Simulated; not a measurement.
CH7AsFGa, SMILES F[CH2][GaH2-][AsH3+], a geometry optimisation

Computed with an electronic-structure code through its Python package.

Input file `ch7asfga.xyz`:
```text
11

F    -1.79420   -1.39010   -0.63920
C    -1.67830   -0.51720    0.42520
Ga   -0.31740    0.87990   -0.00630
As    1.85880   -0.19370   -0.34490
H    -1.35870   -1.07580    1.32870
H    -2.65790   -0.03280    0.61550
H    -0.21710    1.92560    1.21380
H    -0.75030    1.65360   -1.35030
H     1.67930   -1.74050   -0.20270
H     2.85700    0.33340    0.73720
H     2.37890    0.15760   -1.77710
```

Run as a notebook:

```python
import dft
import numpy as np
```

```python
BASIS_SET = "def2-SVP"
XC = "pbe0"
```

```python
mol = dft.Crystal.molecule_from_extxyz("ch7asfga.xyz")
```

```python
base = mol.calculation().basis(gaussian=BASIS_SET).functional(XC)
symbols = [site.symbol for site in mol.cartesian_sites]
start = np.array([site.position_ang for site in mol.cartesian_sites], dtype=float)
report = base.relax(force_tolerance=0.005).run(threads=1).report
end = np.array(report["positions_ang"])

print("reference energy %16.6f eV" % report["reference_energy_ev"])
print("total energy     %16.6f eV" % report["free_energy_ev"])
print("occupied (up, down):", report["n_occupied"], " virtual:", report["n_virtual"], " frozen:", report["n_frozen"])
```

    reference energy   -117050.855768 eV
    total energy       -117050.855768 eV
    occupied (up, down): [43, 43]  virtual: [84, 84]  frozen: 0

```python
print("final positions (A) and the move of each atom")
for symbol, xyz, old in zip(symbols, end, start):
    print(f"{symbol:2s} {xyz[0]:10.5f} {xyz[1]:10.5f} {xyz[2]:10.5f}   {np.linalg.norm(xyz - old):7.4f}")

charges = report["charge_distribution"]
dipole = np.array(charges["dipole_moment_e_ang"]) * 4.803205
print("dipole (D): {:.3f} {:.3f} {:.3f}, length {:.3f}".format(*dipole, np.linalg.norm(dipole)))
print("atom  Mulliken   Lowdin")
for symbol, m, l in zip(symbols, charges["mulliken_charges_e"], charges["lowdin_charges_e"]):
    print(f"{symbol:4s} {m:9.3f} {l:8.3f}")
```

    final positions (A) and the move of each atom
    F    -1.05970   -1.37391   -0.67376    0.7355
    C    -1.61721   -0.50241    0.27307    0.1646
    Ga   -0.55809    1.20984    0.25801    0.4865
    As    1.62197   -0.17026   -0.28913    0.2444
    H    -1.60154   -1.01592    1.24997    0.2622
    H    -2.67564   -0.34529    0.00263    0.6882
    H    -0.17692    1.89836    1.62518    0.4142
    H    -0.59161    2.06150   -1.06955    0.5200
    H     1.88476   -1.44619    0.47405    0.7660
    H     3.01184    0.41615   -0.16960    0.9236
    H     1.76224   -0.73187   -1.68099    1.0866
    dipole (D): 2.219 -1.185 0.291, length 2.532
    atom  Mulliken   Lowdin
    F       -0.308   -0.008
    C        0.025    0.018
    Ga       0.208   -0.351
    As       0.113    0.525
    H        0.048   -0.007
    H        0.051   -0.004
    H       -0.117   -0.074
    H       -0.115   -0.071
    H        0.032   -0.008
    H        0.023   -0.016
    H        0.041   -0.005

Caveats:
- The settings weren't tested for convergence.
- The end point is the stationary point reached from this start; no frequency run checks that it is a minimum, and the basis set is modest.
- The Löwdin charges here are taken after orthogonalising the functions within each atom; they differ from plain Löwdin charges, and their signs can be unphysical.
- Hardware and time: 3.9 min on 1 thread of Intel(R) Xeon(R) Platinum 8488C (Sapphire Rapids) (shared host), peak memory 0.43 GiB.

(Lines on the test bed's own set-up are left out of the output.)
